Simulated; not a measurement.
Working through energies of removing a hydrogen of CH6AlFOSi, SMILES OC[SiH](F)[AlH2]

Computed with the program's Python interface.

Typed at the interpreter:
```pycon
>>> import dft
>>> BASIS = "cc-pVDZ"
>>> METHOD = "mp2"
>>> def energy(molecule, charge=0, unpaired=0):
...     calc = (
...         molecule.calculation()
...         .basis(gaussian=BASIS)
...         .correlation(METHOD)
...     )
...     if charge:
...         calc = calc.charge(charge)
...     if unpaired:
...         calc = calc.spin("collinear", total=unpaired)
...     return calc.run().report["free_energy_ev"]
...
>>> GEOMETRY = """
... O    -0.92200   -1.73460   -0.25850
... C    -0.33480   -1.09390    0.82130
... Si   -0.13190    0.74280    0.49940
... F    -1.52970    1.48360    0.29940
... Al    1.21290    1.05610   -1.44190
... H    -1.93110   -1.43180   -0.20480
... H     0.69410   -1.55370    0.95940
... H    -0.87960   -1.22640    1.74820
... H     0.58640    1.36400    1.70880
... H     2.60510    1.84110   -1.30310
... H     0.69600    0.49580   -2.80760
... """
>>> def without(molecule, index):
...     rest = dft.Crystal.molecule()
...     for i, site in enumerate(molecule.cartesian_sites):
...         if i != index:
...             rest = rest.atom(site.symbol, site.position_ang)
...     return rest
...
>>> system = dft.Crystal.molecule()
>>> for line in GEOMETRY.strip().splitlines():
...     symbol, *xyz = line.split()
...     system = system.atom(symbol, [float(v) for v in xyz])
...
>>> whole = energy(system, 0)

>>> hydrogen = energy(dft.Crystal.molecule().atom("H", (0, 0, 0)), 0, 1)
>>> print(f"E(molecule) = {whole:.5f} eV, E(H) = {hydrogen:.5f} eV")
E(molecule) = -20332.29599 eV, E(H) = -13.58606 eV
>>> for index in [5, 7, 8]:
...     radical = energy(without(system, index), 0, 1)
...     print(f"H{index}: homolysis {96.485332 * (radical + hydrogen - whole):.1f} kJ/mol")
...     anion = energy(without(system, index), -1)
...     print(f"H{index}: loss of a proton {96.485332 * (anion - whole):.1f} kJ/mol")
...
H5: homolysis 414.1 kJ/mol
H5: loss of a proton 1619.7 kJ/mol
H7: homolysis 398.3 kJ/mol
H7: loss of a proton 1658.4 kJ/mol
H8: homolysis 364.8 kJ/mol
H8: loss of a proton 1680.9 kJ/mol
```

What to keep in mind:
- Total energies depend on the basis set; only differences at equal settings carry meaning.
- The geometry is a force-field or estimated start, not a minimum of this method, and the basis set is short of its limit. All parts are taken at fixed geometry, without zero-point energy.
- Anions want diffuse functions, which this basis lacks.
- Finished in 28 s on 1 thread of Arm Neoverse V1, on a shared host, peak memory 0.42 GiB.

(Lines on the test bed's own set-up are left out of the output.)
